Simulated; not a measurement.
# MoS2 sheet: levels of theory

The task, for MoS2 sheet: compare levels of theory; the runs are relaxing the atoms and single point.

Method: DFT PBE+D3(BJ), scalar-relativistic, plane waves, PAW, and further levels as typed in the inputs.

## Step 1: The structure to begin with

Symmetry: P-6m2, No. 187, hexagonal system. The conventional cell has a = 3.160 Å, b = 3.160 Å, c = 19.130 Å, α = 90.00°, β = 90.00°, γ = 120.00°. S (site symmetry 3m) is surrounded by 3 Mo at 2.40 Å. Mo (site symmetry -6m2) has 6 S at 2.40 Å as nearest neighbours.

Coordinates:

```
S Mo
1.0
     3.16000    0.00000    0.00000
    -1.58000    2.73664    0.00000
     0.00000    0.00000   19.13000
S Mo
2 1
Direct
  0.66667 0.33333 0.41819
  0.66667 0.33333 0.58181
  0.33333 0.66667 0.50000
```

## Step 2: Relaxing the atoms: MoS2 sheet, no spin

Contents of input.yaml:

```yaml
crystal:
  lattice:
    - [3.16, 0.0, 0.0]
    - [-1.58, 2.736640276, 0.0]
    - [0.0, 0.0, 19.13]
  atoms:
    - { symbol: S, position: [0.6666666667, 0.3333333333, 0.4181913225] }
    - { symbol: Mo, position: [0.3333333333, 0.6666666667, 0.5] }
    - { symbol: S, position: [0.6666666667, 0.3333333333, 0.5818086775] }
scf:
  occupations: { method: fixed }
  n_extra_bands: 6
output:
  forces: true
  stress: false
  write_density: true
  write_potential: true
  elf: true
  volumetric_format: npy
kpoints:
  mp_grid: { grid: [12, 12, 1] }
efield:
  axis: 3
  dipole_correction: true
hamiltonian:
  xc: pbe
  dispersion: d3bj
relax:
  f_tol: 0.005
  max_steps: 120
```

Launch:

```console
$ dft run input.yaml --threads 4 --pin off --max-ram 11264MiB --backend cpu --events-out ev --progress --plain --runs-dir out
```

Standard output:

```text
Warning: RAYON_NUM_THREADS=4 ignored (pool sized by the plan → 4); use --threads N
scf.n_extra_bands = 6 over 13 filled bands (N_el = 26.0): the run solves 19 bands
Engine: dft, aarch64-unknown-linux-gnu
Pseudopotentials: kind: paw
Pseudopotential: S, paw, valence charge 6, recommended cutoff 420 eV (normal), S.paw
Pseudopotential: Mo, paw, valence charge 14, recommended cutoff 420 eV (normal), Mo.paw
Functional definition: PBE
  parameter kappa = 0.804
  parameter beta = 0.06672455060314922
  exchange = pbe_x(kappa = kappa, mu = beta*pi^2/3)
  correlation = pbe_c(beta = beta)
Crystal: 3 atoms, lattice volume = 165.432 Å³
Basis set: ecut = 420 eV, 3195 PW (Γ), exchange–correlation on 48×48×256 points (8 copies of the dense FFT grid, shifted against one another)
Bands: 19, of which v1, the nominal top of the filled ones, is band 13 counted from 1 (12 counted from 0)
Symmetry: 6 space group operations
k-points: 19 of 144 (time reversal used)
Non-local potential: S, projectors of the file, l = 0: 2, l = 1: 2, l = 2: 2
Non-local potential: Mo, projectors of the file, l = 0: 3, l = 1: 2, l = 2: 2, l = 3: 1
PAW form: soft (Blöchl's): semilocal exchange-correlation on the pseudo side does not see the compensation charge
PAW one-centre angular grid: S, 110 points (default); XC on 64 Gauss nodes
PAW one-centre angular grid: Mo, 590 points (default); XC on 64 Gauss nodes
Initial density: superposition of atomic densities (neutral atoms: chi_scale 0, normalization atom), corrected by the library's trained network
Initial wavefunctions: pseudopotential atomic-orbital guess
Functional: x = pbe(κ = 0.804, μ = 0.2195149727645171), c = pbe(β = 0.06672455060314922)
SCF iter   1: F=—  HF=-6763.756971 eV  |F-HF|=—  |Δ(HF+E_count)|=         —  Δρ=3.16e-3  dr2=6.00e-3  ethr=1.77e-3  p=0.000 e·Å  D=6.91e-14 V/Å  ΔV_dip=-0.00 eV  dr2_dipole=5.07e-9  V_vac-E_F(+/−)=6.11/6.11 eV  ⟨swp⟩=6.0  Hψ=1809  notcnv=0  defer=69
efield: sawtooth ramp at fractional position 0.9500 (placed from the atoms, in the widest stretch of the axis that holds none; the zero of the levels goes with the place), width 0.1000; the density the first Hamiltonian is built on has a dipole p = 0.000 e·Å; the dipole correction subtracts the counter field D = 6.91e-14 V/Å, which shifts the + side's vacuum level by -0.00 eV against the − side's; the planar-averaged density in the ramp window peaks in size at 5.5e-5 e/Å³
preconditioner: auto → none  [insulator: Δε(μ)=1.754 eV  Ē_g=9.484 eV  n_scr=12 (ndim 8)  ℏωp=12.2 eV  f_vac=0.649  ε∞_Penn≈2.7]
SCF iter   2: F=—  HF=-6763.764192 eV  |F-HF|=—  |Δ(HF+E_count)|=   7.22e-3  Δρ=2.17e-3  dr2=1.25e-2  ethr=2.31e-5  p=0.000 e·Å  D=5.27e-5 V/Å  ΔV_dip=-0.00 eV  dr2_dipole=2.28e-7  V_vac-E_F(+/−)=5.92/5.92 eV  ⟨swp⟩=3.3  Hψ=906  notcnv=0  defer=76  κ⁻¹=1.0e0(r=1)
density mixer auto → broyden: gapped, with few screened modes (density of states about μ 0.10 of a free-electron gas's, 12 screened modes)
SCF iter   3: F=—  HF=-6763.763616 eV  |F-HF|=—  |Δ(HF+E_count)|=   5.76e-4  Δρ=1.37e-3  dr2=1.31e-3  ethr=2.31e-5  p=-0.000 e·Å  D=-7.66e-5 V/Å  ΔV_dip=0.00 eV  dr2_dipole=2.72e-7  V_vac-E_F(+/−)=6.00/6.00 eV  ⟨swp⟩=2.4  Hψ=485  notcnv=0  defer=76  κ⁻¹=1.7e-2(r=2)
SCF iter   4: F=—  HF=-6763.765434 eV  |F-HF|=—  |Δ(HF+E_count)|=   1.82e-3  Δρ=1.77e-4  dr2=4.73e-5  ethr=5.05e-6  p=0.000 e·Å  D=3.94e-4 V/Å  ΔV_dip=-0.01 eV  dr2_dipole=8.63e-6  V_vac-E_F(+/−)=5.93/5.93 eV  ⟨swp⟩=2.0  Hψ=494  notcnv=0  defer=76  κ⁻¹=2.5e-3(r=3)
SCF iter   5: F=—  HF=-6763.765492 eV  |F-HF|=—  |Δ(HF+E_count)|=   5.80e-5  Δρ=1.53e-4  dr2=3.13e-4  ethr=1.82e-7  p=-0.001 e·Å  D=-1.23e-3 V/Å  ΔV_dip=0.02 eV  dr2_dipole=8.74e-5  V_vac-E_F(+/−)=5.94/5.92 eV  ⟨swp⟩=3.3  Hψ=679  notcnv=0  defer=74  κ⁻¹=1.5e-3(r=4)
SCF iter   6: F=—  HF=-6763.765462 eV  |F-HF|=—  |Δ(HF+E_count)|=   2.97e-5  Δρ=3.30e-5  dr2=1.68e-6  ethr=1.82e-7  p=0.000 e·Å  D=6.88e-5 V/Å  ΔV_dip=-0.00 eV  dr2_dipole=2.44e-7  V_vac-E_F(+/−)=5.93/5.93 eV  ⟨swp⟩=2.0  Hψ=425  notcnv=0  defer=73  κ⁻¹=1.2e-4(r=5)
SCF iter   7: F=-6763.765463 eV  HF=-6763.765463 eV  |F-HF|=1.86e-7  |Δ(HF+E_count)|=   7.00e-7  Δρ=7.78e-6  dr2=7.51e-8  ethr=2.40e-9  p=-0.000 e·Å  D=-3.09e-6 V/Å  ΔV_dip=0.00 eV  dr2_dipole=1.07e-9  V_vac-E_F(+/−)=5.93/5.93 eV  ⟨swp⟩=12.0  Hψ=2746  notcnv=0
SCF 1 converged in 7 iterations: F = -6763.765463 eV  dr2 = 7.51e-8
relax step   1: F+E_penalty+E_count = -6763.76546312 eV  Δ(F+E_penalty+E_count) = +0.000e0 eV  max|allowed force component| = 8.187e-3 eV/Å  Δτ_max = 0.0000 Å  (7 SCF iters, dr2 threshold 6.25e-7 eV, accepted)
Initial density: handed on by an earlier stage of this run
Initial wavefunctions: those handed on with the density
iter 1 solved again at ethr=8.73e-9 eV; its pass at ethr=3.10e-3 eV (dr2=2.27e-6 eV) is discarded
SCF iter   1: F=—  HF=-6763.765466 eV  |F-HF|=—  |Δ(HF+E_count)|=         —  Δρ=3.15e-5  dr2=2.26e-6  ethr=8.73e-9  p=-0.000 e·Å  D=-3.09e-6 V/Å  ΔV_dip=0.00 eV  dr2_dipole=1.06e-9  V_vac-E_F(+/−)=5.93/5.93 eV  ⟨swp⟩=2.1  Hψ=1441  notcnv=0  defer=63
efield: sawtooth ramp at fractional position 0.9500 (handed on by an earlier solve), width 0.1000; the density the first Hamiltonian is built on has a dipole p = -0.000 e·Å; the dipole correction subtracts the counter field D = -3.09e-6 V/Å, which shifts the + side's vacuum level by +0.00 eV against the − side's; the planar-averaged density in the ramp window peaks in size at 2.2e-6 e/Å³
preconditioner: auto → none  [insulator: Δε(μ)=1.755 eV  Ē_g=9.491 eV  n_scr=12 (ndim 8)  ℏωp=12.2 eV  f_vac=0.649  ε∞_Penn≈2.7]
SCF iter   2: F=—  HF=-6763.765467 eV  |F-HF|=—  |Δ(HF+E_count)|=   9.41e-7  Δρ=4.06e-5  dr2=8.56e-6  ethr=8.71e-9  p=-0.000 e·Å  D=-2.72e-5 V/Å  ΔV_dip=0.00 eV  dr2_dipole=4.86e-8  V_vac-E_F(+/−)=5.93/5.93 eV  ⟨swp⟩=3.0  Hψ=661  notcnv=0  defer=63  κ⁻¹=1.0e0(r=1)
density mixer auto → broyden: gapped, with few screened modes (density of states about μ 0.10 of a free-electron gas's, 12 screened modes)
SCF iter   3: F=—  HF=-6763.765466 eV  |F-HF|=—  |Δ(HF+E_count)|=   1.14e-6  Δρ=1.00e-5  dr2=2.65e-7  ethr=8.71e-9  p=0.000 e·Å  D=2.51e-5 V/Å  ΔV_dip=-0.00 eV  dr2_dipole=3.22e-8  V_vac-E_F(+/−)=5.93/5.93 eV  ⟨swp⟩=2.1  Hψ=458  notcnv=0  defer=63  κ⁻¹=9.6e-3(r=2)
SCF iter   4: F=—  HF=-6763.765466 eV  |F-HF|=—  |Δ(HF+E_count)|=   1.40e-7  Δρ=9.63e-6  dr2=1.14e-6  ethr=1.02e-9  p=-0.000 e·Å  D=-7.29e-5 V/Å  ΔV_dip=0.00 eV  dr2_dipole=3.05e-7  V_vac-E_F(+/−)=5.93/5.93 eV  ⟨swp⟩=2.3  Hψ=469  notcnv=0  defer=63  κ⁻¹=6.1e-3(r=3)
SCF iter   5: F=-6763.765466 eV  HF=-6763.765466 eV  |F-HF|=9.91e-9  |Δ(HF+E_count)|=   1.06e-7  Δρ=2.52e-6  dr2=6.78e-9  ethr=9.62e-11  p=0.000 e·Å  D=2.50e-6 V/Å  ΔV_dip=-0.00 eV  dr2_dipole=5.66e-10  V_vac-E_F(+/−)=5.93/5.93 eV  ⟨swp⟩=9.5  Hψ=2572  notcnv=0
SCF 2 converged in 5 iterations: F = -6763.765466 eV  dr2 = 6.78e-9
relax step   2: F+E_penalty+E_count = -6763.76546606 eV  Δ(F+E_penalty+E_count) = -2.935e-6 eV  max|allowed force component| = 3.484e-3 eV/Å  Δτ_max = 0.0006 Å  (5 SCF iters, accepted)
NSCF: frozen V_eff on 19 k-points
the band table was solved once a step of the walk had ended and its energy, with any forces and stress, was formed, with the checks that follow a solve (3616 applications of the Hamiltonian). They found nothing against the state; the energy, forces and stress were not computed again (output.eigenvalues in the input reference)
SCF converged after 5 iterations
Stability not checked: this state was not tested for a lower state beside it, because the mixer in use, unlike msr1, does not test its closes by its own steps (another_mixer; see scf.mixing.algorithm and scf.lower_state_search)
Free energy (F): -6763.765466 eV
Harris-Foulkes:  -6763.765466 eV  (|F-HF|=9.91e-9)
Internal energy: -6763.765466 eV  (E = F + TS)
E sigma→0 (E₀):  -6763.765466 eV
Fermi energy:    -0.699650 eV
Dipole field:    D = -0.000033 V/Å  (p = -0.000030 e·Å, saw-weighted, corrected)
Work function:   Φ+ = 5.9301 eV   Φ− = 5.9295 eV
Levels:          The Fermi level and band energies are counted from a zero that moves with the ramp; work functions are not
--- Per-component energies (eV) ---
  E_band       = -439.943517
  E_kinetic    = 656.029437
  E_local      = -15201.043277  (includes V_loc(G=0)·N_el)
  E_nonlocal   = 199.126824
  E_hartree    = 7232.104792
  E_xc         = -378.458315
  E_vxc        = -404.914794  (∫ρ·V_xc dr)
  E_paw        = -4401.538534  (= ΣΔE_a)
  E_vpaw       = -153.351171  (= ΣTr[D̂ρ^β])
  E_aug_tail   = 0.000041  (compensation charges beyond the density's cutoff)
  E_efield     = 0.000000  (sawtooth field / dipole correction)
  E_vefield    = 0.000000  (∫n·V_field dr)
  E_ewald      = 5130.969033
  E_disp       = -0.955467  (pairwise vdW)
  E_smearing   = -0.000000  (= −TS)
  E_closure    = -0.000000  (closes the sum)
  Σ components = -6763.765466   (vs F -6763.765466, Δ=0.00e0)
--- Forces (eV/Å), atoms counted from 1 ---
  atom   1  S      0.00000000    -0.00000000     0.00346664
  atom   2  Mo     0.00000000    -0.00000000     0.00002228
  atom   3  S      0.00000000    -0.00000000    -0.00348191
  max |Σ_I F_I| component: 7.01e-6 eV/Å
--- Band table (eV; the first three rows and the last of 19) ---
  k-point 0: bands = ["-61.5371", "-35.6900", "-35.4566", "-35.4566", "-14.8492", "-13.5376", "-6.3604", "-3.2808", "-3.2808", "-2.5279", "-2.1587", "-2.1587", "-0.7568", "2.1279", "2.1279", "2.3688", "2.3688", "4.7003", "4.9227"]
  k-point 1: bands = ["-61.5344", "-35.6845", "-35.4841", "-35.4628", "-14.7437", "-13.4939", "-6.2402", "-3.5142", "-3.1706", "-2.9904", "-2.3262", "-1.8590", "-0.8021", "1.9904", "2.0763", "2.2502", "2.3101", "4.8773", "5.0600"]
  k-point 2: bands = ["-61.5269", "-35.6698", "-35.5586", "-35.4798", "-14.4435", "-13.3696", "-5.9385", "-4.0489", "-3.6403", "-2.8634", "-2.7200", "-1.7814", "-1.0209", "1.6141", "1.9326", "1.9759", "2.7255", "5.2966", "5.4595"]
  k-point 18: bands = ["-61.4908", "-35.7569", "-35.7116", "-35.5986", "-12.6340", "-12.5919", "-6.1623", "-5.3297", "-4.8007", "-4.2461", "-3.6010", "-2.8808", "-0.6997", "1.0554", "2.3502", "2.9070", "4.2798", "6.5822", "6.8946"]
--- Relaxed structure (2 steps of the walk, 2 accepted, 0 SCFs on fresh bases) ---
  F+E_penalty+E_count = -6763.76546606 eV   max|allowed force component| = 3.484e-3 eV/Å
  atoms:
    - { symbol: S, position: [0.6666666666666665, 0.3333333333333333, 0.41815913838425456] }
    - { symbol: Mo, position: [0.3333333333333333, 0.6666666666666666, 0.4999999952433827] }
    - { symbol: S, position: [0.6666666666666665, 0.3333333333333333, 0.5818408663723625] }
```

Run time: 3.2 s. Hardware: 4 threads of Arm Neoverse V2, shared host; peak memory 0.44 GiB.

The steps of the relaxation:

```
step  energy from step 1 (eV/cell)  largest force component (eV/Å)
   1                        0.0000                          0.0082
   2                        0.0000                          0.0035
```

Step 1 is the start.

Density in a lattice plane of the grid's cell (edges 3.16 and 19.13 Å, at 0.333 of the third edge), which holds S.

Ten even steps from ' ' (0.00 e/Å³) to '@' (1.07 e/Å³):
```
            
            
            
            
            
            
      ......
--..--@@%%@@
--::--%%@@%%
==@@++::::::
--::--%%@@%%
--..--@@%%@@
      ......
            
            
            
            
            
            
            
```
Columns run along the first of these edges and rows up along the second, over one cell in 6 and 20 even steps from the bottom left corner. Atoms in the plane (fractional): S at (0.67, 0.42), S at (0.67, 0.58).

ELF in the same plane.

Ten even steps from ' ' (0.00) to '@' (0.90):
```
            
            
            
            
            
      ::--::
--  --@@@@@@
##..##@@++@@
++..++%%##%%
::==::......
++..++%%##%%
##..##@@++@@
--  --@@@@@@
      ::--::
            
            
            
            
            
            
```
Columns run along the first of these edges and rows up along the second, over one cell in 6 and 20 even steps from the bottom left corner. Atoms in the plane (fractional): S at (0.67, 0.42), S at (0.67, 0.58).

Both are smooth fields of the valence electrons: close to the nuclei they are not physical.

Outside the cores ELF peaks at 0.95 beside S, off the lines to its neighbours, 0.8 Å from S; 0.86 in the shell around S, 0.8 Å from S; 0.86 on the S–Mo line, 0.8 Å from S.

## Step 3: Single point: LDA

It takes the final geometry of step 2.

Contents of input.yaml:

```yaml
crystal:
  lattice:
    - [3.16, 0.0, 0.0]
    - [-1.58, 2.736640276, 0.0]
    - [0.0, 0.0, 19.13]
  atoms:
    - { symbol: S, position: [0.6666666667, 0.3333333333, 0.4181591384] }
    - { symbol: Mo, position: [0.3333333333, 0.6666666667, 0.4999999952] }
    - { symbol: S, position: [0.6666666667, 0.3333333333, 0.5818408664] }
scf:
  occupations: { method: fixed }
  n_extra_bands: 6
output:
  eigenvalues: true
kpoints:
  mp_grid: { grid: [12, 12, 1] }
efield:
  axis: 3
  dipole_correction: true
hamiltonian:
  xc: lda
```

Launch:

```console
$ dft run input.yaml --threads 4 --pin off --max-ram 11264MiB --backend cpu --events-out ev --progress --plain --runs-dir out
```

Standard output, cut to the lines that bear on the results:

```text
Warning: RAYON_NUM_THREADS=4 ignored (pool sized by the plan → 4); use --threads N
scf.n_extra_bands = 6 over 13 filled bands (N_el = 26.0): the run solves 19 bands
[...]
[... 3 set-up lines as earlier in the session ...]
Functional definition: SPW92
[...]
Crystal: 3 atoms, lattice volume = 165.432 Å³
[...]
Fermi energy:    -0.941855 eV
Dipole field:    D = -0.000014 V/Å  (p = -0.000013 e·Å, saw-weighted, corrected)
Work function:   Φ+ = 6.1751 eV   Φ− = 6.1748 eV
Levels:          The Fermi level and band energies are counted from a zero that moves with the ramp; work functions are not
[...]
--- Band table (eV; the first three rows and the last of 19) ---
  k-point 0: bands = ["-61.6154", "-35.8369", "-35.5896", "-35.5896", "-15.0230", "-13.6966", "-6.5950", "-3.5092", "-3.5092", "-2.7573", "-2.3828", "-2.3828", "-0.9977", "1.8942", "1.8942", "2.1495", "2.1495", "4.6157", "4.9015"]
[...]
```

Wall time 1.3 s (4 threads of Arm Neoverse V2, shared host); peak memory 0.4 GiB.

## Step 4: Single point: PBE

It takes the final geometry of step 2.

Edit input.yaml of step 3 so:

```diff
@@ -20,2 +20,2 @@
 hamiltonian:
-  xc: lda
+  xc: pbe
```

Launch:

```console
$ dft run input.yaml --threads 4 --pin off --max-ram 11264MiB --backend cpu --events-out ev --progress --plain --runs-dir out
```

Standard output, cut to the lines that bear on the results:

```text
Warning: RAYON_NUM_THREADS=4 ignored (pool sized by the plan → 4); use --threads N
scf.n_extra_bands = 6 over 13 filled bands (N_el = 26.0): the run solves 19 bands
[...]
[... 4 set-up lines as earlier in the session ...]
[...]
Crystal: 3 atoms, lattice volume = 165.432 Å³
[...]
Fermi energy:    -0.699376 eV
Dipole field:    D = -0.000047 V/Å  (p = -0.000043 e·Å, saw-weighted, corrected)
Work function:   Φ+ = 5.9299 eV   Φ− = 5.9290 eV
Levels:          The Fermi level and band energies are counted from a zero that moves with the ramp; work functions are not
[...]
--- Band table (eV; the first three rows and the last of 19) ---
  k-point 0: bands = ["-61.5368", "-35.6897", "-35.4563", "-35.4563", "-14.8489", "-13.5374", "-6.3602", "-3.2805", "-3.2805", "-2.5277", "-2.1585", "-2.1585", "-0.7565", "2.1282", "2.1282", "2.3691", "2.3691", "4.6955", "4.9235"]
[...]
```

Wall time 1.2 s (4 threads of Arm Neoverse V2, shared host); peak memory 0.4 GiB.

[end of part 1 of 3]
